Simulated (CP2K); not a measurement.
**SnHCl3O (SMILES [OH][Sn]([Cl])([Cl])[Cl]): AM1**

Aim: the energy change on altering one bond length of SnHCl3O at AM1, from 2 runs. 

Program for the calculation: CP2K 2026.2.

5 further runs of the same task are left out: 3 that didn't finish, 2 set aside as unsound or not needed. Runs told in other sessions of the task aren't counted.

## (1) The system as given

SnHCl3O: 6 atoms, total charge 0, spin state singlet. SMILES: `[OH][Sn]([Cl])([Cl])[Cl]`. The shape is that of a PBE0-D4/def2-TZVP optimisation.

Bond lengths: O1–Sn2 1.932 Å, Sn2–Cl3 2.281 Å, Sn2–Cl4 2.296 Å, Sn2–Cl5 2.296 Å, O1–H6 0.962 Å. Angles: O1–Sn2–Cl3 106.3°, O1–Sn2–Cl4 110.7°, O1–Sn2–Cl5 110.6°, Cl3–Sn2–Cl4 110.5°, Cl3–Sn2–Cl5 110.6°, Cl4–Sn2–Cl5 108.2°, Sn2–O1–H6 113.2°.

## (2) A single-point energy at AM1

The input, run.inp:

```
&global
  project run
  run_type ENERGY
  print_level MEDIUM
&end global

&force_eval
  method QS
  &dft
    &qs
      method AM1
      eps_default 1.0E-10
      &se
        &coulomb
          cutoff [angstrom] 50
          rc_range [angstrom] 0
        &end coulomb
        &exchange
          cutoff [angstrom] 50
          rc_range [angstrom] 0
        &end exchange
      &end se
    &end qs
    &poisson
      periodic NONE
      poisson_solver ANALYTIC
    &end poisson
    &scf
      scf_guess ATOMIC
      eps_scf 1.0E-07
      max_scf 80
      added_mos 8
      &diagonalization
        algorithm STANDARD
      &end diagonalization
      &mixing
        method DIRECT_P_MIXING
        alpha 0.4
      &end mixing
    &end scf
    &print
      &moments
        periodic F
        reference COM
        max_moment 1
      &end moments
      &mo ON
        energies T
        occupation_numbers T
        ndigits 6
        &each
          qs_scf 0
        &end each
        add_last NUMERIC
      &end mo
      &hirshfeld OFF
      &end hirshfeld
    &end print
  &end dft
  &subsys
    &cell
      abc 15.3 15.1 14.9
      periodic NONE
    &end cell
    &coord
      O      6.708150     8.029400     8.891550
      Sn     7.634350     7.350900     7.338050
      Cl     9.313650     6.022200     8.123250
      Cl     6.207050     6.140600     6.008450
      Cl     8.487450     9.077800     6.088750
      H      5.986350     8.626400     8.671550
    &end coord
  &end subsys
&end force_eval
```

The run is started by

```sh
$ OMP_NUM_THREADS=1 cp2k.psmp -i run.inp > run.out 2>&1
```

The program printed:

```text
CP2K| version string:                                       CP2K version 2026.2
[...]
 GLOBAL| Method name                                                        CP2K
[...]
 GLOBAL| Run type                                                         ENERGY
[...]
 *** WARNING in qs_environment.F:2210 :: More added MOs requested than     ***
 *** available. The full set of unoccupied MOs will be used. Use           ***
 *** 'ADDED_MOS -1' to always use all available MOs and to get rid of this ***
[...]
                             - Atoms:                                          6
[...]
                             - Spherical basis functions:                     21
[...]
 Number of electrons:                                                         32
[...]
     1 P_Mix/Diag. 0.40E+00    0.0     0.70495396       -53.0159199044 -5.30E+01
[...]
    23 DIIS/Diag.  0.38E-07    0.0     0.00000003       -56.6821229120 -3.55E-14
  *** SCF run converged in    23 steps ***
  Core-core repulsion energy [eV]:                           1851.96451382763598
  Core Hamiltonian energy [eV]:                             -2576.97974509593860
  Two-electron integral energy [eV]:                        -1634.76754618747213
  Electronic energy [eV]:                                   -3394.36351818967478
  Total energy [eV]:                                        -1542.39900436203902
  Atomic reference energy [eV]:                              1536.52433678475745
  Heat of formation [kcal/mol]:                              -135.47306339590898
[...]
 SE_DIPOLE| Moment [Debye]          1.19211746      -0.96072022      -0.25822459
 SE_DIPOLE| Derivative [a.u.]       0.00000000       0.00000000       0.00000000
 ENERGY| Total FORCE_EVAL ( QS ) energy [hartree]            -56.682122911967014
[...]
```

Wall time 0.28 s (1 thread of Arm Neoverse V1, shared host).

## (3) The distorted shape, same level

The input, run.inp:

```
&GLOBAL
   PROJECT run
   RUN_TYPE ENERGY
   PRINT_LEVEL MEDIUM
&END

&FORCE_EVAL
   METHOD QUICKSTEP
   &DFT
      ! Quickstep
      &QS
         METHOD AM1
         EPS_DEFAULT 1.0E-10
         &SE
            &COULOMB
               CUTOFF [angstrom] 50
               RC_RANGE [angstrom] 0
            &END
            &EXCHANGE
               CUTOFF [angstrom] 50
               RC_RANGE [angstrom] 0
            &END
         &END
      &END
      ! no periodic images
      &POISSON
         PERIODIC NONE
         POISSON_SOLVER ANALYTIC
      &END
      &SCF
         SCF_GUESS ATOMIC
         EPS_SCF 1.0E-07
         MAX_SCF 80
         ADDED_MOS 8
         &DIAGONALIZATION
            ALGORITHM STANDARD
         &END
         &MIXING
            METHOD DIRECT_P_MIXING
            ALPHA 0.4
         &END
      &END
      ! extra output
      &PRINT
         &MOMENTS
            PERIODIC F
            REFERENCE COM
            MAX_MOMENT 1
         &END
         &MO ON
            ENERGIES T
            OCCUPATION_NUMBERS T
            NDIGITS 6
            &EACH
               QS_SCF 0
            &END
            ADD_LAST NUMERIC
         &END
         &HIRSHFELD OFF
         &END
      &END
   &END
   &SUBSYS
      &CELL
         ABC 15.5 15.3 15.3
         PERIODIC NONE
      &END
      &COORD
         O      6.911895     8.251745     9.290990
         Sn     7.838095     7.573245     7.737490
         Cl     9.517395     6.244545     8.522690
         Cl     5.982605     5.999855     6.009010
         Cl     8.691195     9.300145     6.488190
         H      6.190095     8.848745     9.070990
      &END
   &END
&END
```

The run is started by

```sh
$ OMP_NUM_THREADS=1 cp2k.psmp -i run.inp -o run.out
```

The program printed:

```text
CP2K| version string:                                       CP2K version 2026.2
[...]
 GLOBAL| Method name                                                        CP2K
[...]
 GLOBAL| Run type                                                         ENERGY
[...]
 *** WARNING in qs_environment.F:2210 :: More added MOs requested than     ***
 *** available. The full set of unoccupied MOs will be used. Use           ***
 *** 'ADDED_MOS -1' to always use all available MOs and to get rid of this ***
[...]
                             - Atoms:                                          6
[...]
                             - Spherical basis functions:                     21
[...]
 Number of electrons:                                                         32
[...]
     1 P_Mix/Diag. 0.40E+00    0.0     0.74465564       -53.0789366331 -5.31E+01
[...]
    25 DIIS/Diag.  0.37E-07    0.0     0.00000004       -56.6101343159 -7.11E-15
  *** SCF run converged in    25 steps ***
  Core-core repulsion energy [eV]:                           1746.32296011346421
  Core Hamiltonian energy [eV]:                             -2573.73808589435157
  Two-electron integral energy [eV]:                        -1426.04993851984545
  Electronic energy [eV]:                                   -3286.76305515427430
  Total energy [eV]:                                        -1540.44009504081009
  Atomic reference energy [eV]:                              1536.52433678475745
  Heat of formation [kcal/mol]:                               -90.29953771627083
[...]
 SE_DIPOLE| Moment [Debye]         -0.49699394      -2.38704319      -1.76842996
 SE_DIPOLE| Derivative [a.u.]       0.00000000       0.00000000       0.00000000
 ENERGY| Total FORCE_EVAL ( QS ) energy [hartree]            -56.610134315886967
[...]
```

Wall time 0.28 s (1 thread of Arm Neoverse V1, shared host).

## (4) Summary of results

At AM1:

```
                                                           quantity            value
                                          first shape: total energy     -56.68212 Eh
                                         first shape: dipole moment           1.55 D
                                           first shape: HOMO energy        -12.60 eV
                                           first shape: LUMO energy         -3.17 eV
                                         first shape: HOMO–LUMO gap          9.43 eV
                                     first shape: heat of formation  -135.5 kcal/mol
                                      distorted shape: total energy     -56.61013 Eh
                                     distorted shape: dipole moment           3.01 D
                                       distorted shape: HOMO energy        -11.32 eV
                                       distorted shape: LUMO energy         -4.06 eV
                                     distorted shape: HOMO–LUMO gap          7.26 eV
                                 distorted shape: heat of formation   -90.3 kcal/mol
energy change with the Sn2–Cl4 bond stretched from 2.296 to 2.984 Å         1.959 eV
```

With the Sn2–Cl4 bond stretched from 2.296 to 2.984 Å the energy rises by 1.96 eV (45 kcal/mol). The first shape isn't relaxed at this level, so the change isn't measured from a minimum.
